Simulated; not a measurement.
# PtSe3: a trial structure relaxed, part 4 of 4

Where does PtSe3 go from the start given, Ni3Sn (D0_19) type (P6_3/mmc, No. 194)?

DFT PBE, scalar-relativistic, plane waves, PAW.

**5. The relaxation (candidate A)**

Input file input.yaml:

```yaml
crystal:
  lattice:
    - [7.9107397553, 0.0, 0.0]
    - [-3.9553698777, 6.8509015908, 0.0]
    - [0.0, 0.0, 3.5101608009]
  atoms:
    - { symbol: Pt, position: [0.3333333333, 0.6666666667, 0.25] }
    - { symbol: Pt, position: [0.6666666667, 0.3333333333, 0.75] }
    - { symbol: Se, position: [0.7998473352, 0.5996946703, 0.25] }
    - { symbol: Se, position: [0.2001526648, 0.7998473352, 0.75] }
    - { symbol: Se, position: [0.4003053297, 0.2001526648, 0.25] }
    - { symbol: Se, position: [0.2001526648, 0.4003053297, 0.75] }
    - { symbol: Se, position: [0.7998473352, 0.2001526648, 0.25] }
    - { symbol: Se, position: [0.5996946703, 0.7998473352, 0.75] }
basis:
  ecutwfc: 420
kpoints:
  mp_grid: { grid: [6, 6, 10] }
hamiltonian:
  xc: pbe
scf:
  occupations: { method: gaussian, width: 0.1 }
output:
  forces: true
  stress: true
  eigenvalues: true
relax:
  adjacent_minimum: "off"
  f_tol: 0.01
  max_steps: 80
  cell: { stress_tol: 0.05 }
```

Standard output:

```text
Warning: RAYON_NUM_THREADS=1 ignored (pool sized by the plan → 1); use --threads N
Engine: dft, aarch64-unknown-linux-gnu
Pseudopotentials: kind: paw
Pseudopotential: Pt, paw, valence charge 18, recommended cutoff 420 eV (normal), Pt.paw
Pseudopotential: Se, paw, valence charge 16, recommended cutoff 420 eV (normal), Se.paw
Functional definition: PBE
  parameter kappa = 0.804
  parameter beta = 0.06672455060314922
  exchange = pbe_x(kappa = kappa, mu = beta*pi^2/3)
  correlation = pbe_c(beta = beta)
Crystal: 8 atoms, lattice volume = 190.236 Å³
Basis set: ecut = 420 eV, 3689 PW (Γ), exchange–correlation on 108×108×48 points (8 copies of the dense FFT grid, shifted against one another)
Bands: 80, of which v1, the nominal top of the filled ones, is band 66 counted from 1 (65 counted from 0)
Symmetry: 24 space group operations
Space group: P63/mmc (ITA 194), of the structure as read, at distance tolerance 5.8e-5 Å
k-points: 42 of 360
Non-local potential: Pt, projectors of the file, l = 0: 3, l = 1: 2, l = 2: 2, l = 3: 1
Non-local potential: Se, projectors of the file, l = 0: 2, l = 1: 2, l = 2: 3, l = 3: 1
PAW form: soft (Blöchl's): semilocal exchange-correlation on the pseudo side does not see the compensation charge
PAW one-centre angular grid: Pt, 590 points (default); XC on 64 Gauss nodes
PAW one-centre angular grid: Se, 590 points (default); XC on 64 Gauss nodes
Initial density: superposition of atomic densities (neutral atoms: chi_scale 0, normalization atom), corrected by the library's trained network
Initial wavefunctions: pseudopotential atomic-orbital guess
Functional: x = pbe(κ = 0.804, μ = 0.2195149727645171), c = pbe(β = 0.06672455060314922)
SCF iter   1: F=—  HF=-57859.507495 eV  |F-HF|=—  |Δ(HF+E_count)|=         —  Δρ=5.23e-3  dr2=5.29e-2  ethr=1.77e-3  ⟨swp⟩=5.2  Hψ=11406  notcnv=0  defer=56
preconditioner: auto → LDOS  [metal: Δε(μ)=0.005 eV  Ē_g=9.662 eV  σ=0.100 eV  W_gap=0.03  n_scr=68 (ndim 8)  ℏωp=20.1 eV  f_vac=0.097  D(μ)=6.50/eV (n_scr^D=56)  β→1.0]
SCF iter   2: F=—  HF=-57859.503424 eV  |F-HF|=—  |Δ(HF+E_count)|=   4.07e-3  Δρ=1.97e-3  dr2=7.24e-3  ethr=4.01e-5  ⟨swp⟩=2.0  Hψ=5080  notcnv=0  defer=274
SCF iter   3: F=—  HF=-57859.502437 eV  |F-HF|=—  |Δ(HF+E_count)|=   9.88e-4  Δρ=5.06e-4  dr2=7.11e-4  ethr=5.48e-6  ⟨swp⟩=2.0  Hψ=4226  notcnv=0  defer=274
SCF iter   4: F=—  HF=-57859.502412 eV  |F-HF|=—  |Δ(HF+E_count)|=   2.52e-5  Δρ=1.10e-4  dr2=4.60e-5  ethr=5.38e-7  ⟨swp⟩=2.7  Hψ=5419  notcnv=0  defer=274
SCF iter   5: F=—  HF=-57859.502482 eV  |F-HF|=—  |Δ(HF+E_count)|=   7.06e-5  Δρ=3.38e-5  dr2=2.50e-6  ethr=3.49e-8  ⟨swp⟩=2.1  Hψ=4713  notcnv=0  defer=274
SCF iter   6: F=—  HF=-57859.502483 eV  |F-HF|=—  |Δ(HF+E_count)|=   6.25e-7  Δρ=9.35e-6  dr2=2.44e-7  ethr=1.89e-9  ⟨swp⟩=2.8  Hψ=6036  notcnv=0  defer=274
SCF iter   7: F=-57859.502483 eV  HF=-57859.502483 eV  |F-HF|=5.70e-9  |Δ(HF+E_count)|=   3.28e-8  Δρ=2.03e-6  dr2=5.74e-9  ethr=7.58e-11  ⟨swp⟩=10.1  Hψ=14791  notcnv=0
SCF 1 converged in 7 iterations: F = -57859.502483 eV  dr2 = 5.74e-9
relax step   1: F+E_penalty+E_count = -57859.50248288 eV  Δ(F+E_penalty+E_count) = +0.000e0 eV  max|allowed force component| = 1.159e-2 eV/Å  Δτ_max = 0.0000 Å  P = +0.124 GPa  Ω = 190.236 Å³  (7 SCF iters, dr2 threshold 1.00e-7 eV, accepted)
Crystal: 8 atoms, lattice volume = 191.308 Å³
Basis set: ecut = 420 eV, 3725 PW (Γ), exchange–correlation on 108×108×48 points (8 copies of the dense FFT grid, shifted against one another)
Initial density: handed on by an earlier stage of this run
Initial wavefunctions: those handed on with the density
iter 1 solved again at ethr=1.58e-7 eV; its pass at ethr=3.10e-3 eV (dr2=2.09e-4 eV) is discarded
SCF iter   1: F=—  HF=-57859.502422 eV  |F-HF|=—  |Δ(HF+E_count)|=         —  Δρ=2.34e-4  dr2=6.82e-5  ethr=1.58e-7  ⟨swp⟩=3.0  Hψ=13946  notcnv=0
preconditioner: auto → LDOS  [metal: Δε(μ)=0.007 eV  Ē_g=9.653 eV  σ=0.100 eV  W_gap=0.04  n_scr=68 (ndim 8)  ℏωp=20.1 eV  f_vac=0.094  D(μ)=6.76/eV (n_scr^D=56)  β→1.0]
SCF iter   2: F=—  HF=-57859.502325 eV  |F-HF|=—  |Δ(HF+E_count)|=   9.68e-5  Δρ=9.00e-5  dr2=2.78e-5  ethr=5.17e-8  ⟨swp⟩=2.5  Hψ=5895  notcnv=0
SCF iter   3: F=—  HF=-57859.502498 eV  |F-HF|=—  |Δ(HF+E_count)|=   1.73e-4  Δρ=2.49e-5  dr2=2.95e-6  ethr=2.10e-8  ⟨swp⟩=2.4  Hψ=5254  notcnv=0
SCF iter   4: F=—  HF=-57859.502498 eV  |F-HF|=—  |Δ(HF+E_count)|=   5.30e-7  Δρ=5.53e-6  dr2=1.16e-7  ethr=2.24e-9  ⟨swp⟩=2.0  Hψ=4269  notcnv=0
SCF iter   5: F=-57859.502498 eV  HF=-57859.502498 eV  |F-HF|=2.15e-9  |Δ(HF+E_count)|=   8.72e-9  Δρ=1.21e-6  dr2=4.70e-9  ethr=4.02e-11  ⟨swp⟩=5.1  Hψ=12221  notcnv=0
SCF 2 converged in 5 iterations: F = -57859.502498 eV  dr2 = 4.70e-9
relax step   2: F+E_penalty+E_count = -57859.50249793 eV  Δ(F+E_penalty+E_count) = -1.506e-5 eV  max|allowed force component| = 1.348e-2 eV/Å  Δτ_max = 0.0030 Å  P = -0.115 GPa  Ω = 191.308 Å³  energy of the carried Pulay correction = -1.475e-4 eV  (5 SCF iters, dr2 threshold 5.31e-8 eV, accepted)
Crystal: 8 atoms, lattice volume = 190.918 Å³
Basis set: ecut = 420 eV, 3713 PW (Γ), exchange–correlation on 108×108×48 points (8 copies of the dense FFT grid, shifted against one another)
iter 1 solved again at ethr=9.97e-9 eV; its pass at ethr=3.10e-3 eV (dr2=1.32e-5 eV) is discarded
SCF iter   1: F=—  HF=-57859.502753 eV  |F-HF|=—  |Δ(HF+E_count)|=         —  Δρ=7.57e-5  dr2=7.28e-6  ethr=9.97e-9  ⟨swp⟩=3.0  Hψ=13405  notcnv=0
preconditioner: auto → LDOS  [metal: Δε(μ)=0.006 eV  Ē_g=9.662 eV  σ=0.100 eV  W_gap=0.03  n_scr=68 (ndim 8)  ℏωp=20.1 eV  f_vac=0.094  D(μ)=6.73/eV (n_scr^D=56)  β→1.0]
SCF iter   2: F=—  HF=-57859.502647 eV  |F-HF|=—  |Δ(HF+E_count)|=   1.06e-4  Δρ=2.74e-5  dr2=2.63e-6  ethr=5.51e-9  ⟨swp⟩=3.0  Hψ=6136  notcnv=0
SCF iter   3: F=—  HF=-57859.502647 eV  |F-HF|=—  |Δ(HF+E_count)|=   6.33e-7  Δρ=9.84e-6  dr2=3.67e-7  ethr=2.00e-9  ⟨swp⟩=3.0  Hψ=6387  notcnv=0
SCF iter   4: F=-57859.502647 eV  HF=-57859.502647 eV  |F-HF|=9.44e-9  |Δ(HF+E_count)|=   8.33e-8  Δρ=2.48e-6  dr2=1.78e-8  ethr=3.66e-11  ⟨swp⟩=3.3  Hψ=12472  notcnv=0
SCF 3 converged in 4 iterations: F = -57859.502647 eV  dr2 = 1.78e-8
relax step   3: F+E_penalty+E_count = -57859.50264658 eV  Δ(F+E_penalty+E_count) = -1.486e-4 eV  max|allowed force component| = 2.343e-3 eV/Å  Δτ_max = 0.0010 Å  P = -0.005 GPa  Ω = 190.918 Å³  energy of the carried Pulay correction = -9.395e-5 eV  (4 SCF iters, dr2 threshold 4.83e-8 eV, accepted)
Initial wavefunctions: pseudopotential atomic-orbital guess (no wavefunctions were taken with the density)
iter 1 solved again at ethr=2.11e-7 eV; its pass at ethr=3.10e-3 eV (dr2=2.78e-4 eV) is discarded
SCF iter   1: F=—  HF=-57859.501101 eV  |F-HF|=—  |Δ(HF+E_count)|=         —  Δρ=1.66e-4  dr2=1.20e-6  ethr=2.11e-7  ⟨swp⟩=3.4  Hψ=19534  notcnv=0
SCF iter   2: F=—  HF=-57859.502735 eV  |F-HF|=—  |Δ(HF+E_count)|=   1.63e-3  Δρ=3.64e-6  dr2=8.46e-8  ethr=9.13e-10  ⟨swp⟩=2.3  Hψ=4807  notcnv=0
SCF iter   3: F=—  HF=-57859.502735 eV  |F-HF|=—  |Δ(HF+E_count)|=   4.55e-8  Δρ=2.92e-6  dr2=2.42e-8  ethr=6.41e-11  ⟨swp⟩=2.5  Hψ=5420  notcnv=0
SCF iter   4: F=—  HF=-57859.502735 eV  |F-HF|=—  |Δ(HF+E_count)|=  8.59e-10  Δρ=4.57e-7  dr2=5.41e-10  ethr=1.83e-11  ⟨swp⟩=2.0  Hψ=4395  notcnv=0
SCF iter   5: F=—  HF=-57859.502735 eV  |F-HF|=—  |Δ(HF+E_count)|=  4.37e-10  Δρ=1.90e-7  dr2=9.59e-11  ethr=1.00e-12  ⟨swp⟩=6.4  Hψ=13461  notcnv=0
SCF iter   6: F=-57859.502735 eV  HF=-57859.502735 eV  |F-HF|=2.18e-11  |Δ(HF+E_count)|=  1.24e-10  Δρ=4.32e-8  dr2=5.97e-12  ethr=1.00e-12  ⟨swp⟩=4.0  Hψ=10620  notcnv=0
SCF 4 converged in 6 iterations: F = -57859.502735 eV  dr2 = 5.97e-12
relax step   4: F+E_penalty+E_count = -57859.50273522 eV  Δ(F+E_penalty+E_count) = -8.864e-5 eV  max|allowed force component| = 2.346e-3 eV/Å  Δτ_max = 0.0000 Å  P = -0.005 GPa  Ω = 190.918 Å³  stress off target by 9.02e-3 GPa  SCF on the basis re-selected at this cell (its energy is not comparable with the rows above)  (6 SCF iters)
basis re-selected at this cell: Δ(F+E_penalty+E_count) = -8.864e-5 eV, ΔP = -0.000 GPa vs the last step (what re-selecting the basis moved, of the pressure what is left beyond the Pulay correction that the steps carried, after the strain that the cell walked since its last selection, with what the two solves' SCF thresholds leave and, on support functions, any second-order correction that the steps lacked; it is no measure of the basis error at this ecutwfc). This SCF's stress stands 9.02e-3 GPa from its target on what of the cell is left free (relax.cell.stress_tol is 5.00e-2 GPa) and its largest allowed force component is 2.35e-3 eV/Å (relax.f_tol is 1.00e-2 eV/Å): within both
SCF converged after 6 iterations
Free energy (F): -57859.502735 eV
Harris-Foulkes:  -57859.502735 eV  (|F-HF|=2.18e-11)
Internal energy: -57859.469077 eV  (E = F + TS)
E sigma→0 (E₀):  -57859.485906 eV
Entropy (-TS):   -0.033658 eV (-4.207 meV/atom)
Fermi energy:    9.791967 eV
--- Per-component energies (eV) ---
  E_band       = -2944.664351
  E_kinetic    = 1974.708956
  E_local      = -20997.597102  (includes V_loc(G=0)·N_el)
  E_nonlocal   = -3166.679675
  E_hartree    = 9853.633149
  E_xc         = -1143.129293
  E_vxc        = -1187.210088  (∫ρ·V_xc dr)
  E_paw        = -30381.570026  (= ΣΔE_a)
  E_vpaw       = 724.850306  (= ΣTr[D̂ρ^β])
  E_aug_tail   = -0.003257  (compensation charges beyond the density's cutoff)
  E_ewald      = -13998.831828
  E_smearing   = -0.033658  (= −TS)
  E_closure    = -0.000000  (closes the sum)
  Σ components = -57859.502735   (vs F -57859.502735, Δ=0.00e0)
--- Forces (eV/Å), atoms counted from 1 ---
  atom   1  Pt    -0.00000000    -0.00000000    -0.00000000
  atom   2  Pt     0.00000000     0.00000000     0.00000000
  atom   3  Se     0.00000000    -0.00234593    -0.00000000
  atom   4  Se     0.00203164    -0.00117297     0.00000000
  atom   5  Se     0.00203164     0.00117297    -0.00000000
  atom   6  Se    -0.00000000     0.00234593     0.00000000
  atom   7  Se    -0.00203164     0.00117297    -0.00000000
  atom   8  Se    -0.00203164    -0.00117297     0.00000000
  max |Σ_I F_I| component: 6.94e-18 eV/Å
--- Stress (GPa, compression-positive) ---
       -0.009015       0.000000       0.000000
        0.000000      -0.009015       0.000000
        0.000000       0.000000       0.003217
  P = ⅓ Tr σ = -0.0049 GPa (-0.049 kbar)
--- Band table (eV; the first three rows and the last of 42) ---
  k-point 0: bands = ["-89.2275", "-89.2275", "-43.6698", "-43.6698", "-43.3398", "-43.3398", "-43.3398", "-43.3398", "-38.4765", "-38.4765", "-38.4761", "-38.4760", "-38.4757", "-38.4757", "-38.4747", "-38.4734", "-38.4734", "-38.4733", "-38.4733", "-38.4731", "-38.4152", "-38.4152", "-38.4140", "-38.4140", "-38.4127", "-38.4123", "-38.4118", "-38.4118", "-38.4102", "-38.4099", "-38.4099", "-38.4086", "-38.3963", "-38.3955", "-38.3946", "-38.3946", "-38.3943", "-38.3943", "-5.1752", "-4.0397", "-3.5278", "-3.5278", "-2.9055", "-2.9055", "2.6313", "4.2123", "4.8661", "4.8661", "5.0574", "5.0574", "5.0734", "5.0734", "6.2771", "6.2771", "6.5688", "6.5738", "6.5738", "6.8802", "7.3677", "7.7647", "7.8730", "7.8730", "9.1058", "9.1058", "9.1480", "10.7604", "10.7604", "10.8961", "10.8961", "11.5003", "11.6794", "11.6794", "13.4098", "15.1715", "15.8393", "16.4345", "16.4345", "17.1216", "17.1216", "17.5199"]
  k-point 1: bands = ["-89.2275", "-89.2275", "-43.6714", "-43.6714", "-43.3397", "-43.3397", "-43.3397", "-43.3397", "-38.4763", "-38.4763", "-38.4760", "-38.4758", "-38.4756", "-38.4756", "-38.4749", "-38.4735", "-38.4733", "-38.4733", "-38.4731", "-38.4731", "-38.4152", "-38.4152", "-38.4140", "-38.4140", "-38.4127", "-38.4124", "-38.4118", "-38.4118", "-38.4102", "-38.4100", "-38.4100", "-38.4087", "-38.3961", "-38.3954", "-38.3946", "-38.3946", "-38.3943", "-38.3943", "-5.0816", "-3.9669", "-3.4862", "-3.4862", "-2.8921", "-2.8921", "2.7790", "4.3088", "4.7404", "4.7404", "4.8563", "4.8563", "5.1031", "5.1031", "6.4074", "6.4074", "6.4184", "6.5104", "6.9180", "6.9180", "6.9755", "7.5258", "7.5258", "8.3907", "8.6057", "9.2563", "9.2563", "10.6609", "10.6609", "10.8100", "10.8100", "11.2417", "11.2417", "11.3889", "13.8302", "15.1301", "15.9807", "17.0725", "17.0725", "17.3550", "17.5468", "17.6289"]
  k-point 2: bands = ["-89.2274", "-89.2274", "-43.6756", "-43.6756", "-43.3395", "-43.3395", "-43.3394", "-43.3394", "-38.4761", "-38.4759", "-38.4759", "-38.4755", "-38.4753", "-38.4753", "-38.4752", "-38.4744", "-38.4729", "-38.4729", "-38.4728", "-38.4728", "-38.4151", "-38.4151", "-38.4142", "-38.4142", "-38.4127", "-38.4125", "-38.4117", "-38.4117", "-38.4102", "-38.4102", "-38.4101", "-38.4088", "-38.3956", "-38.3950", "-38.3946", "-38.3946", "-38.3943", "-38.3943", "-4.8137", "-3.7764", "-3.3707", "-3.3707", "-2.8607", "-2.8607", "3.2123", "4.2771", "4.2771", "4.4850", "4.7882", "4.7882", "5.3438", "5.3438", "5.3707", "6.1419", "6.3812", "6.3812", "6.6997", "6.6997", "7.2575", "7.7552", "7.7752", "7.7752", "8.6617", "9.5934", "9.5934", "9.7949", "9.7949", "10.7578", "10.7578", "10.9698", "10.9698", "11.0495", "14.2593", "14.4863", "16.2509", "17.0963", "17.5702", "17.5702", "17.7324", "17.7324"]
  k-point 41: bands = ["-89.2272", "-89.2272", "-43.6865", "-43.6865", "-43.3388", "-43.3388", "-43.3387", "-43.3387", "-38.4774", "-38.4774", "-38.4746", "-38.4746", "-38.4745", "-38.4745", "-38.4744", "-38.4744", "-38.4721", "-38.4721", "-38.4721", "-38.4721", "-38.4152", "-38.4152", "-38.4148", "-38.4148", "-38.4121", "-38.4121", "-38.4107", "-38.4107", "-38.4106", "-38.4106", "-38.4106", "-38.4106", "-38.3946", "-38.3946", "-38.3945", "-38.3945", "-38.3943", "-38.3943", "-3.5646", "-3.5646", "-2.9535", "-2.9535", "-2.9196", "-2.9196", "3.4453", "3.4453", "4.3219", "4.3219", "4.6037", "4.6037", "4.9093", "4.9093", "5.4424", "5.4424", "5.8257", "5.8257", "6.9652", "6.9652", "7.2133", "7.2133", "7.7621", "7.7621", "8.5302", "8.5302", "8.9215", "8.9215", "9.8136", "9.8136", "11.0790", "11.0790", "11.2627", "11.2627", "13.6400", "13.6400", "15.6158", "15.6158", "16.7046", "16.7046", "18.4390", "18.4390"]
--- Relaxed structure (3 steps of the walk, 3 accepted, 1 SCFs on fresh bases) ---
  F+E_penalty+E_count = -57859.50273522 eV   max|allowed force component| = 2.346e-3 eV/Å   (the final SCF, on the basis selected at the relaxed cell)
  cell:  # Å, volume = 190.9178 Å³
    - [7.927102302399206, 2.8927284627967956e-11, 1.9868034263504838e-34]
    - [-3.963551151224654, 6.865071972261361, 1.3007612728679623e-34]
    - [8.815862639864674e-35, 1.077494322650127e-34, 3.5082208886534993]
  atoms:
    - { symbol: Pt, position: [0.33333333333333337, 0.6666666666666666, 0.24999999999999997] }
    - { symbol: Pt, position: [0.6666666666666667, 0.33333333333333337, 0.75] }
    - { symbol: Se, position: [0.7996999587737379, 0.5993999175474757, 0.24999999999999997] }
    - { symbol: Se, position: [0.20030004122626208, 0.7996999587737378, 0.75] }
    - { symbol: Se, position: [0.4006000824525242, 0.20030004122626216, 0.24999999999999997] }
    - { symbol: Se, position: [0.2003000412262622, 0.4006000824525244, 0.75] }
    - { symbol: Se, position: [0.7996999587737379, 0.20030004122626213, 0.24999999999999997] }
    - { symbol: Se, position: [0.5993999175474758, 0.7996999587737378, 0.75] }
```

Run time: 1.9 min. Hardware: 1 thread of an Arm CPU, shared host; peak memory 0.74 GiB.

Step by step:

| step | E - E(step 1) (eV/cell) | largest force component (eV/Å) | pressure (GPa) | volume (Å³) |
| --- | --- | --- | --- | --- |
| 1 | 0.0000 | 0.0116 | 0.12 | 190.24 |
| 2 | 0.0000 | 0.0135 | -0.12 | 191.31 |
| 3 | -0.0002 | 0.0023 | 0.00 | 190.92 |
| 4 | -0.0003 | 0.0023 | 0.00 | 190.92 |

Step 1 is the start. Step 4 repeats the geometry before it on a plane-wave basis chosen anew for that cell, so its energy need not be comparable with the rows above.

|  | before | after | change |
| --- | --- | --- | --- |
| a (Å) | 7.911 | 7.927 | +0.2 % |
| b (Å) | 7.911 | 7.927 | +0.2 % |
| c (Å) | 3.510 | 3.508 | -0.1 % |
| volume (Å³/atom) | 23.78 | 23.86 | +0.4 % |
| shortest distance (Å) | 2.532 | 2.532 | 0.0 % |
| space group (0.01 Å) | P6_3/mmc | P6_3/mmc | same |

The run keeps the 24 symmetry operations of the start, so it could not have lowered the symmetry.

**6. Results**

What follows sums up all 4 parts.

Formation energies count from the elements, computed with the same settings in runs not shown here.

Rows marked E are candidates relaxed earlier by the same steps.

```
candidate                                   start  space group at the end  atoms  volume (Å³/atom)  energy above the lowest (meV/atom)  gap on the mesh (eV)  formation energy (eV/atom)
        A  Ni3Sn (D0_19) type (P6_3/mmc, No. 194)                P6_3/mmc      8             23.86                                 0.0                  0.00                      +0.128
       E1       BiF3 (D0_3) type (Fm-3m, No. 225)                   Fm-3m      4             18.59                               456.8                  0.00                      +0.585
```

**Reading.** A (P6_3/mmc) is lowest, 457 meV/atom under E1. Other structures, not tried here, may lie lower. The lowest formation energy here, +0.13 eV/atom, is positive, so the elements lie lower than the structures tried; another structure of the compound can lie lower. The runs treat Pt without spin-orbit coupling.
